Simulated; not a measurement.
**LuSiN2: a trial structure relaxed**

Where does this trial cell of LuSiN2 go when cell and atoms are let free?

Computed with an electronic-structure code (DFT PBE, scalar-relativistic, plane waves, PAW, unless a step's input says otherwise).

### 1 The system as given

The structure is orthorhombic, space group Cmmm (No. 65). Conventional cell: a = 4.256 Å, b = 4.622 Å, c = 6.175 Å, α = 90.00°, β = 90.00°, γ = 90.00°. Around Lu (site symmetry mmm) lie 4 Si at 2.13 to 2.31 Å. Around Si (site symmetry mmm) lie 4 Lu at 2.13 to 2.31 Å. Around N (site symmetry 2/m) lie 4 N at 2.13 to 2.31 Å.

As a file:

```cif
data_structure
_symmetry_space_group_name_H-M 'Cmmm'
_symmetry_Int_Tables_number 65
_cell_length_a 4.2555
_cell_length_b 4.6218
_cell_length_c 6.1751
_cell_angle_alpha 90.000
_cell_angle_beta 90.000
_cell_angle_gamma 90.000
_cell_volume 121.45
loop_
_atom_site_label
_atom_site_type_symbol
_atom_site_symmetry_multiplicity
_atom_site_Wyckoff_symbol
_atom_site_fract_x
_atom_site_fract_y
_atom_site_fract_z
_atom_site_occupancy
Lu1 Lu 2 a 0.00000 0.00000 0.00000 1
Si1 Si 2 b 0.50000 0.00000 0.00000 1
N1 N 4 f 0.25000 0.25000 0.50000 1
```

A structure generator made this guess: random cell by space group and Wyckoff sites (Cmmm, No. 65). The dimensions are guesses.

### 2 A first look at the guess

input.yaml

```yaml
crystal:
  lattice:
    - [2.12775447, -2.3109223, 0.0]
    - [2.12775447, 2.3109223, 0.0]
    - [0.0, 0.0, 6.17509126]
  atoms:
    - { symbol: Lu, position: [0.0, 0.0, 0.0] }
    - { symbol: Si, position: [0.5, 0.5, 0.0] }
    - { symbol: "N", position: [0.0, 0.5, 0.5] }
    - { symbol: "N", position: [0.5, 0.0, 0.5] }
basis:
  ecutwfc: 420
kpoints:
  mp_grid: { grid: [6, 6, 4] }
hamiltonian:
  xc: pbe
scf:
  occupations: { method: gaussian, width: 0.1 }
  lower_state_search: "off"
output:
  forces: true
  stress: true
  eigenvalues: true
```

Command:

```
> dft run input.yaml --threads 1 --pin off --max-ram 2560MiB --backend cpu --events-out ev --progress --plain --runs-dir out
```

Log (excerpt; [...] marks lines left out):

```text
Warning: RAYON_NUM_THREADS=1 ignored (pool sized by the plan → 1); use --threads N
[...]
Pseudopotentials: kind: paw
Pseudopotential: Lu, paw, valence charge 25, recommended cutoff 420 eV (normal), Lu.paw
Pseudopotential: Si, paw, valence charge 4, recommended cutoff 420 eV (normal), Si.paw
Pseudopotential: N, paw, valence charge 5, recommended cutoff 420 eV (normal), N.paw
Functional definition: PBE
[...]
Crystal: 4 atoms, lattice volume = 60.727 Å³
Basis set: ecut = 420 eV, 1197 PW (Γ), exchange–correlation on 48×48×90 points (8 copies of the dense FFT grid, shifted against one another)
Bands: 24, of which v1, the nominal top of the filled ones, is band 20 counted from 1 (19 counted from 0)
Symmetry: 8 space group operations
[...]
SCF converged after 8 iterations
Free energy (F): -16122.190996 eV
[...]
E sigma→0 (E₀):  -16122.185356 eV
Entropy (-TS):   -0.011280 eV (-2.820 meV/atom)
Fermi energy:    9.086985 eV
[...]
--- Forces (eV/Å), atoms counted from 1 ---
  atom   1  Lu     0.00000000     0.00000000     0.00000000
  atom   2  Si    -0.00000000     0.00000000     0.00000000
  atom   3  N     -0.00000000     0.00000000     0.00000000
  atom   4  N     -0.00000000    -0.00000000     0.00000000
[...]
--- Stress (GPa, compression-positive) ---
       70.823371       0.000000       0.000000
        0.000000      38.172196       0.000000
        0.000000       0.000000     -21.115830
  P = ⅓ Tr σ = 29.2932 GPa (292.932 kbar)
--- Band table (eV; the first three rows and the last of 39) ---
[... band rows left out ...]
[...]
```

Wall time 2 s (1 thread of Intel Xeon 6975P-C (Granite Rapids), shared host); peak memory 0.42 GiB.

The probe gives pressure 29.3 GPa, largest force 0.00 eV/Å, gap on this mesh none (metal). A guess like this is first relaxed loosely on the coarse mesh.

(Continued in part 2 of 3.)
